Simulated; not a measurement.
# IrRu2: what a guessed cell relaxes into, part 2 of 3

Where does this trial cell of IrRu2 go when cell and atoms are let free?

DFT PBE, scalar-relativistic, plane waves, PAW. The steps go on from the part before.

## (5) Full relaxation

The end of the coarse run is made exact in the group found at a tolerance of 0.06 Å and reduced to its primitive cell.

input.yaml reads:

```yaml
crystal:
  lattice:
    - [0.0, 2.9344846728, 2.9344846728]
    - [2.9344846728, 0.0, 2.9344846728]
    - [2.9344846728, 2.9344846728, 0.0]
  atoms:
    - { symbol: Ru, position: [0.25, 0.25, 0.25] }
    - { symbol: Ru, position: [0.75, 0.75, 0.75] }
    - { symbol: Ir, position: [0.5, 0.5, 0.5] }
basis:
  ecutwfc: 420
kpoints:
  mp_grid: { grid: [14, 14, 14] }
hamiltonian:
  xc: pbe
scf:
  occupations: { method: gaussian, width: 0.1 }
output:
  forces: true
  stress: true
  eigenvalues: true
relax:
  adjacent_minimum: "off"
  f_tol: 0.01
  max_steps: 80
  cell: { stress_tol: 0.05 }
```

Started as:

```sh
> dft run input.yaml --threads 1 --pin off --max-ram 2560MiB --backend cpu --events-out ev --progress --plain --runs-dir out
```

What it wrote:

```text
Warning: RAYON_NUM_THREADS=1 ignored (pool sized by the plan → 1); use --threads N
Engine: dft, x86_64-unknown-linux-gnu
Pseudopotentials: kind: paw
Pseudopotential: Ru, paw, valence charge 16, recommended cutoff 420 eV (normal), Ru.paw
Pseudopotential: Ir, paw, valence charge 17, recommended cutoff 420 eV (normal), Ir.paw
Functional definition: PBE
  parameter kappa = 0.804
  parameter beta = 0.06672455060314922
  exchange = pbe_x(kappa = kappa, mu = beta*pi^2/3)
  correlation = pbe_c(beta = beta)
Crystal: 3 atoms, lattice volume = 50.539 Å³
Basis set: ecut = 420 eV, 965 PW (Γ), exchange–correlation on 60×60×60 points (8 copies of the dense FFT grid, shifted against one another)
Bands: 30, of which v1, the nominal top of the filled ones, is band 25 counted from 1 (24 counted from 0)
Symmetry: 48 space group operations
Space group: Fm-3m (ITA 225), of the structure as read, at distance tolerance 3.7e-5 Å
k-points: 104 of 2744
Non-local potential: Ru, projectors of the file, l = 0: 3, l = 1: 2, l = 2: 2, l = 3: 1
Non-local potential: Ir, projectors of the file, l = 0: 3, l = 1: 2, l = 2: 2, l = 3: 1
PAW form: soft (Blöchl's): semilocal exchange-correlation on the pseudo side does not see the compensation charge
PAW one-centre angular grid: Ru, 590 points (default); XC on 64 Gauss nodes
PAW one-centre angular grid: Ir, 590 points (default); XC on 64 Gauss nodes
Initial density: superposition of atomic densities (neutral atoms: chi_scale 0, normalization atom), corrected by the library's trained network
Initial wavefunctions: pseudopotential atomic-orbital guess
Functional: x = pbe(κ = 0.804, μ = 0.2195149727645171), c = pbe(β = 0.06672455060314922)
SCF iter   1: F=—  HF=-23690.467306 eV  |F-HF|=—  |Δ(HF+E_count)|=         —  Δρ=8.82e-3  dr2=8.75e-3  ethr=1.77e-3  ⟨swp⟩=5.9  Hψ=11360  notcnv=0
preconditioner: auto → LDOS  [metal: Δε(μ)=0.002 eV  Ē_g=5.369 eV  σ=0.100 eV  W_gap=0.01  n_scr=14 (ndim 8)  ℏωp=26.1 eV  f_vac=0.017  D(μ)=6.91/eV (n_scr^D=112)  β→1.0]
SCF iter   2: F=—  HF=-23690.469387 eV  |F-HF|=—  |Δ(HF+E_count)|=   2.08e-3  Δρ=1.20e-3  dr2=5.26e-4  ethr=1.79e-5  ⟨swp⟩=2.1  Hψ=5978  notcnv=0  defer=3
SCF iter   3: F=—  HF=-23690.469308 eV  |F-HF|=—  |Δ(HF+E_count)|=   7.86e-5  Δρ=5.94e-4  dr2=1.50e-4  ethr=1.07e-6  ⟨swp⟩=2.0  Hψ=5548  notcnv=0  defer=3
SCF iter   4: F=—  HF=-23690.469281 eV  |F-HF|=—  |Δ(HF+E_count)|=   2.70e-5  Δρ=2.11e-4  dr2=2.71e-5  ethr=3.06e-7  ⟨swp⟩=2.6  Hψ=5128  notcnv=0  defer=3
SCF iter   5: F=—  HF=-23690.469287 eV  |F-HF|=—  |Δ(HF+E_count)|=   5.21e-6  Δρ=7.77e-5  dr2=3.48e-6  ethr=5.53e-8  ⟨swp⟩=1.0  Hψ=3086  notcnv=0  defer=3
SCF iter   6: F=—  HF=-23690.469286 eV  |F-HF|=—  |Δ(HF+E_count)|=   3.46e-7  Δρ=2.11e-5  dr2=3.40e-7  ethr=7.11e-9  ⟨swp⟩=2.4  Hψ=3941  notcnv=0  defer=3
SCF iter   7: F=-23690.469286 eV  HF=-23690.469286 eV  |F-HF|=6.17e-9  |Δ(HF+E_count)|=   3.22e-8  Δρ=4.05e-6  dr2=1.09e-8  ethr=2.04e-10  ⟨swp⟩=5.1  Hψ=10441  notcnv=0
SCF 1 converged in 7 iterations: F = -23690.469286 eV  dr2 = 1.09e-8
relax step   1: F+E_penalty+E_count = -23690.46928613 eV  Δ(F+E_penalty+E_count) = +0.000e0 eV  max|allowed force component| = 5.397e-18 eV/Å  Δτ_max = 0.0000 Å  P = +0.243 GPa  Ω = 50.539 Å³  (7 SCF iters, dr2 threshold 1.00e-7 eV, accepted)
Crystal: 3 atoms, lattice volume = 50.647 Å³
Initial density: handed on by an earlier stage of this run
Initial wavefunctions: those handed on with the density
iter 1 solved again at ethr=2.91e-8 eV; its pass at ethr=3.10e-3 eV (dr2=1.43e-5 eV) is discarded
SCF iter   1: F=—  HF=-23690.469235 eV  |F-HF|=—  |Δ(HF+E_count)|=         —  Δρ=1.68e-4  dr2=1.52e-5  ethr=2.91e-8  ⟨swp⟩=2.0  Hψ=13730  notcnv=0
preconditioner: auto → LDOS  [metal: Δε(μ)=0.006 eV  Ē_g=5.350 eV  σ=0.100 eV  W_gap=0.03  n_scr=14 (ndim 8)  ℏωp=26.1 eV  f_vac=0.020  D(μ)=6.96/eV (n_scr^D=112)  β→1.0]
SCF iter   2: F=—  HF=-23690.469234 eV  |F-HF|=—  |Δ(HF+E_count)|=   1.66e-6  Δρ=7.23e-5  dr2=2.51e-6  ethr=2.91e-8  ⟨swp⟩=2.0  Hψ=4331  notcnv=0
SCF iter   3: F=—  HF=-23690.469234 eV  |F-HF|=—  |Δ(HF+E_count)|=   1.81e-7  Δρ=3.99e-5  dr2=1.02e-6  ethr=5.13e-9  ⟨swp⟩=2.6  Hψ=5559  notcnv=0
SCF iter   4: F=—  HF=-23690.469234 eV  |F-HF|=—  |Δ(HF+E_count)|=   1.40e-7  Δρ=1.54e-5  dr2=1.75e-7  ethr=2.08e-9  ⟨swp⟩=2.7  Hψ=5064  notcnv=0
SCF iter   5: F=-23690.469233 eV  HF=-23690.469233 eV  |F-HF|=1.46e-10  |Δ(HF+E_count)|=   1.69e-8  Δρ=1.83e-6  dr2=1.35e-9  ethr=3.02e-10  ⟨swp⟩=4.0  Hψ=9472  notcnv=0
SCF 2 converged in 5 iterations: F = -23690.469233 eV  dr2 = 1.35e-9
relax step   2: F+E_penalty+E_count = -23690.46923350 eV  Δ(F+E_penalty+E_count) = +5.263e-5 eV  max|allowed force component| = 8.558e-17 eV/Å  Δτ_max = 0.0000 Å  P = -0.261 GPa  Ω = 50.647 Å³  energy of the carried Pulay correction = -4.618e-5 eV  (5 SCF iters, dr2 threshold 1.48e-7 eV, rejected (line search))
Crystal: 3 atoms, lattice volume = 50.591 Å³
iter 1 solved again at ethr=8.06e-9 eV; its pass at ethr=3.10e-3 eV (dr2=3.95e-6 eV) is discarded
SCF iter   1: F=—  HF=-23690.469304 eV  |F-HF|=—  |Δ(HF+E_count)|=         —  Δρ=8.80e-5  dr2=4.15e-6  ethr=8.06e-9  ⟨swp⟩=2.0  Hψ=13731  notcnv=0
preconditioner: auto → LDOS  [metal: Δε(μ)=0.005 eV  Ē_g=5.358 eV  σ=0.100 eV  W_gap=0.03  n_scr=14 (ndim 8)  ℏωp=26.1 eV  f_vac=0.018  D(μ)=6.94/eV (n_scr^D=112)  β→1.0]
SCF iter   2: F=—  HF=-23690.469303 eV  |F-HF|=—  |Δ(HF+E_count)|=   8.59e-7  Δρ=3.80e-5  dr2=6.93e-7  ethr=8.06e-9  ⟨swp⟩=2.0  Hψ=4333  notcnv=0
SCF iter   3: F=—  HF=-23690.469303 eV  |F-HF|=—  |Δ(HF+E_count)|=   4.90e-8  Δρ=2.09e-5  dr2=2.82e-7  ethr=1.41e-9  ⟨swp⟩=2.5  Hψ=5512  notcnv=0
SCF iter   4: F=—  HF=-23690.469303 eV  |F-HF|=—  |Δ(HF+E_count)|=   3.86e-8  Δρ=8.05e-6  dr2=4.77e-8  ethr=5.75e-10  ⟨swp⟩=2.7  Hψ=5115  notcnv=0
SCF iter   5: F=—  HF=-23690.469303 eV  |F-HF|=—  |Δ(HF+E_count)|=   4.70e-9  Δρ=9.91e-7  dr2=4.25e-10  ethr=9.74e-11  ⟨swp⟩=1.0  Hψ=3120  notcnv=0
SCF iter   6: F=-23690.469303 eV  HF=-23690.469303 eV  |F-HF|=0.00e0  |Δ(HF+E_count)|=  1.82e-10  Δρ=1.64e-7  dr2=1.01e-11  ethr=1.00e-12  ⟨swp⟩=4.9  Hψ=16570  notcnv=0
SCF 3 converged in 6 iterations: F = -23690.469303 eV  dr2 = 1.01e-11
relax step   3: F+E_penalty+E_count = -23690.46930334 eV  Δ(F+E_penalty+E_count) = -1.721e-5 eV  max|allowed force component| = 7.247e-17 eV/Å  Δτ_max = 0.0000 Å  P = -0.001 GPa  Ω = 50.591 Å³  energy of the carried Pulay correction = -2.226e-5 eV  (6 SCF iters, accepted)
Initial wavefunctions: pseudopotential atomic-orbital guess (no wavefunctions were taken with the density)
iter 1 solved again at ethr=1.46e-7 eV; its pass at ethr=3.10e-3 eV (dr2=7.18e-5 eV) is discarded
SCF iter   1: F=—  HF=-23690.469318 eV  |F-HF|=—  |Δ(HF+E_count)|=         —  Δρ=3.02e-6  dr2=2.33e-9  ethr=1.46e-7  ⟨swp⟩=3.5  Hψ=20169  notcnv=0
eigensolver tolerance schedule: the retry pair's looser diagonalisation over-reported the residual by 30738.61 of it (diagonalisation noise at an unbounded share of the residual, at the tolerance the schedule requests for it); recorded, not acted on — ethr = c·dr2/N_el stays at c = 1.0e-1
SCF iter   2: F=—  HF=-23690.469323 eV  |F-HF|=—  |Δ(HF+E_count)|=   4.54e-6  Δρ=2.24e-6  dr2=2.58e-9  ethr=4.76e-12  ⟨swp⟩=3.8  Hψ=8553  notcnv=0
SCF iter   3: F=—  HF=-23690.469323 eV  |F-HF|=—  |Δ(HF+E_count)|=  6.98e-10  Δρ=5.71e-7  dr2=2.11e-10  ethr=4.76e-12  ⟨swp⟩=2.0  Hψ=4366  notcnv=0
SCF iter   4: F=—  HF=-23690.469323 eV  |F-HF|=—  |Δ(HF+E_count)|=  3.64e-11  Δρ=3.03e-7  dr2=6.04e-11  ethr=1.00e-12  ⟨swp⟩=1.0  Hψ=3120  notcnv=0
SCF iter   5: F=-23690.469323 eV  HF=-23690.469323 eV  |F-HF|=3.64e-12  |Δ(HF+E_count)|=  1.46e-11  Δρ=6.02e-8  dr2=3.41e-12  ethr=1.00e-12  ⟨swp⟩=6.5  Hψ=13976  notcnv=0
SCF 4 converged in 5 iterations: F = -23690.469323 eV  dr2 = 3.41e-12
relax step   4: F+E_penalty+E_count = -23690.46932282 eV  Δ(F+E_penalty+E_count) = -1.948e-5 eV  max|allowed force component| = 6.630e-17 eV/Å  Δτ_max = 0.0000 Å  P = -0.001 GPa  Ω = 50.591 Å³  stress off target by 1.15e-3 GPa  SCF on the basis re-selected at this cell (its energy is not comparable with the rows above)  (5 SCF iters)
basis re-selected at this cell: Δ(F+E_penalty+E_count) = -1.948e-5 eV, ΔP = -0.001 GPa vs the last step (what re-selecting the basis moved, of the pressure what is left beyond the Pulay correction that the steps carried, after the strain that the cell walked since its last selection, with what the two solves' SCF thresholds leave and, on support functions, any second-order correction that the steps lacked; it is no measure of the basis error at this ecutwfc). This SCF's stress stands 1.15e-3 GPa from its target on what of the cell is left free (relax.cell.stress_tol is 5.00e-2 GPa) and its largest allowed force component is 6.63e-17 eV/Å (relax.f_tol is 1.00e-2 eV/Å): within both
SCF converged after 5 iterations
Free energy (F): -23690.469323 eV
Harris-Foulkes:  -23690.469323 eV  (|F-HF|=3.64e-12)
Internal energy: -23690.434616 eV  (E = F + TS)
E sigma→0 (E₀):  -23690.451969 eV
Entropy (-TS):   -0.034707 eV (-11.569 meV/atom)
Fermi energy:    19.037588 eV
--- Per-component energies (eV) ---
  E_band       = -438.142220
  E_kinetic    = 1646.556695
  E_local      = -4703.372201  (includes V_loc(G=0)·N_el)
  E_nonlocal   = 762.390416
  E_hartree    = 1653.628811
  E_xc         = -645.777170
  E_vxc        = -774.040652  (∫ρ·V_xc dr)
  E_paw        = -16145.946212  (= ΣΔE_a)
  E_vpaw       = -676.933676  (= ΣTr[D̂ρ^β])
  E_aug_tail   = -0.000331  (compensation charges beyond the density's cutoff)
  E_ewald      = -6257.914623
  E_smearing   = -0.034707  (= −TS)
  E_closure    = -0.000000  (closes the sum)
  Σ components = -23690.469323   (vs F -23690.469323, Δ=0.00e0)
--- Forces (eV/Å), atoms counted from 1 ---
  atom   1  Ru    -0.00000000    -0.00000000    -0.00000000
  atom   2  Ru     0.00000000     0.00000000     0.00000000
  atom   3  Ir     0.00000000    -0.00000000     0.00000000
  max |Σ_I F_I| component: 9.25e-18 eV/Å
--- Stress (GPa, compression-positive) ---
       -0.001153       0.000000       0.000000
        0.000000      -0.001153       0.000000
       -0.000000       0.000000      -0.001153
  P = ⅓ Tr σ = -0.0012 GPa (-0.012 kbar)
--- Band table (eV; the first three rows and the last of 104) ---
  k-point 0: bands = ["-73.9930", "-53.7256", "-53.6694", "-30.8649", "-30.8649", "-30.8649", "-23.8043", "-23.8043", "-23.8043", "-23.5963", "-23.5963", "-23.5963", "11.1467", "13.3553", "13.3553", "14.8730", "14.8730", "14.8730", "15.4606", "15.4606", "15.4606", "19.1038", "19.1038", "19.6881", "19.6881", "19.6881", "20.0804", "20.0804", "27.2272", "29.6254"]
  k-point 1: bands = ["-73.9929", "-53.7250", "-53.6702", "-30.8651", "-30.8651", "-30.8647", "-23.8015", "-23.8015", "-23.8003", "-23.6008", "-23.5987", "-23.5987", "11.2281", "13.3936", "13.3936", "14.7363", "14.8171", "14.8171", "15.5381", "15.5381", "15.6064", "19.0801", "19.0801", "19.5365", "19.5599", "19.5599", "20.1360", "20.1360", "27.2773", "28.5963"]
  k-point 2: bands = ["-73.9929", "-53.7230", "-53.6723", "-30.8657", "-30.8657", "-30.8642", "-23.7935", "-23.7935", "-23.7893", "-23.6135", "-23.6060", "-23.6060", "11.4658", "13.5065", "13.5065", "14.5105", "14.6978", "14.6978", "15.7207", "15.7207", "15.8556", "18.9687", "18.9687", "19.1363", "19.3300", "19.3300", "20.1991", "20.1991", "26.7511", "27.7862"]
  k-point 103: bands = ["-73.9927", "-53.7005", "-53.6961", "-30.8755", "-30.8660", "-30.8607", "-23.8399", "-23.8005", "-23.7147", "-23.6719", "-23.5885", "-23.5819", "13.5031", "13.6670", "13.7064", "14.1082", "14.4264", "15.7585", "16.2321", "16.5134", "16.7254", "17.3515", "18.2027", "18.3038", "19.4215", "19.7436", "20.4797", "20.7406", "20.9502", "22.0771"]
--- Relaxed structure (3 steps of the walk, 2 accepted, 1 SCFs on fresh bases) ---
  F+E_penalty+E_count = -23690.46932282 eV   max|allowed force component| = 6.630e-17 eV/Å   (the final SCF, on the basis selected at the relaxed cell)
  cell:  # Å, volume = 50.5911 Å³
    - [-2.0381488131582358e-34, 2.9354945807642787, 2.9354945807642787]
    - [2.9354945807642787, 1.7833802115134566e-34, 2.9354945807642787]
    - [2.9354945807642787, 2.9354945807642787, 7.388289447698605e-34]
  atoms:
    - { symbol: Ru, position: [0.25, 0.25, 0.25] }
    - { symbol: Ru, position: [0.7499999999999999, 0.7499999999999999, 0.7499999999999999] }
    - { symbol: Ir, position: [0.5, 0.5, 0.5] }
```

Run time: 14 s. Hardware: 1 thread of Intel Xeon Gold 6455B (Sapphire Rapids), shared host; peak memory 0.46 GiB.

Step by step:

| step | energy from step 1 (eV/cell) | largest force component (eV/Å) | pressure (GPa) | volume (Å³) |
| --- | --- | --- | --- | --- |
| 1 | 0.0000 | 0.0000 | 0.24 | 50.54 |
| 2 | 0.0001 | 0.0000 | -0.26 | 50.65 |
| 3 | 0.0000 | 0.0000 | 0.00 | 50.59 |
| 4 | 0.0000 | 0.0000 | 0.00 | 50.59 |

Step 1 is the start. Step 4 repeats the geometry before it on a plane-wave basis chosen anew for that cell, so its energy need not be comparable with the rows above. Step 2 was tried and not accepted.

Lengths and angles in the start's conventional setting:

|  | before | after | change |
| --- | --- | --- | --- |
| a (Å) | 5.869 | 5.871 | 0.0 % |
| b (Å) | 5.869 | 5.871 | 0.0 % |
| c (Å) | 5.869 | 5.871 | 0.0 % |
| volume (Å³/atom) | 16.85 | 16.86 | +0.1 % |
| shortest distance (Å) | 2.541 | 2.542 | 0.0 % |
| space group (0.01 Å) | Fm-3m | Fm-3m | same |

The run keeps the 48 symmetry operations of the start, so it could not have lowered the symmetry.

(Continued in part 3 of 3.)
